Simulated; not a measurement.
# CaGeN3: the cost of one run

Computed with an electronic-structure code (DFT PBE, scalar-relativistic, plane waves, PAW, unless a step's input says otherwise).

### 1 The system as given

It takes space group Amm2 (No. 38, orthorhombic). Conventional cell: a = 3.879 Å, b = 5.565 Å, c = 5.588 Å, α = 90.00°, β = 90.00°, γ = 90.00°. Around Ca (site symmetry mm2) lie 12 N at 2.73 to 2.82 Å. Ge (site symmetry mm2) is surrounded by 6 N at 1.82 to 2.13 Å. N (site symmetry mm2) is surrounded by 2 Ge at 1.94 Å and 4 Ca at 2.77 to 2.82 Å. Around N (site symmetry m) lie 2 Ge at 1.82 to 2.13 Å.

Structure file:

```xyz
5
Lattice="3.8792 0.0000 0.0000 0.0000 2.7826 2.7939 0.0000 -2.7826 2.7939" Properties=species:S:1:pos:R:3 pbc="T T T"
Ca    1.9396    0.0000    2.6989
Ge    0.0000    0.0000    0.0000
N     1.9396    0.0000    5.4704
N     0.0000    1.4136    3.9952
N     0.0000   -1.4136    3.9952
```

The cell is invented: species swapped into a database cell of KNbO3 (Amm2, No. 38), with Ca on the K sites, Ge on the Nb sites and N on the O sites. Lengths come from tabulated atomic sizes and are only a guess.

### 2 Probe: one point on a coarse mesh

File input.yaml:

```yaml
crystal:
  lattice:
    - [3.87918747, 0.0, 0.0]
    - [0.0, 2.78264057, 2.79387456]
    - [0.0, -2.78264057, 2.79387456]
  atoms:
    - { symbol: Ca, position: [0.5, 0.48300001, 0.48300001] }
    - { symbol: Ge, position: [0.0, 0.0, 0.0] }
    - { symbol: "N", position: [0.5, 0.97899997, 0.97899997] }
    - { symbol: "N", position: [0.0, 0.96899998, 0.461] }
    - { symbol: "N", position: [0.0, 0.461, 0.96899998] }
basis:
  ecutwfc: 420
kpoints:
  mp_grid: { grid: [4, 4, 4] }
hamiltonian:
  xc: pbe
scf:
  occupations: { method: gaussian, width: 0.1 }
  lower_state_search: "off"
output:
  forces: true
  stress: true
  eigenvalues: true
```

Run with:

```sh
> dft run input.yaml --threads 1 --pin off --max-ram 2560MiB --backend cpu --events-out ev --progress --plain --runs-dir out
```

Q: Estimate wall time and peak memory on 1 thread of Intel Xeon at 2.50GHz (Skylake/Cascade Lake), shared host.

About 5.5 s, with a peak of 0.36 GiB.
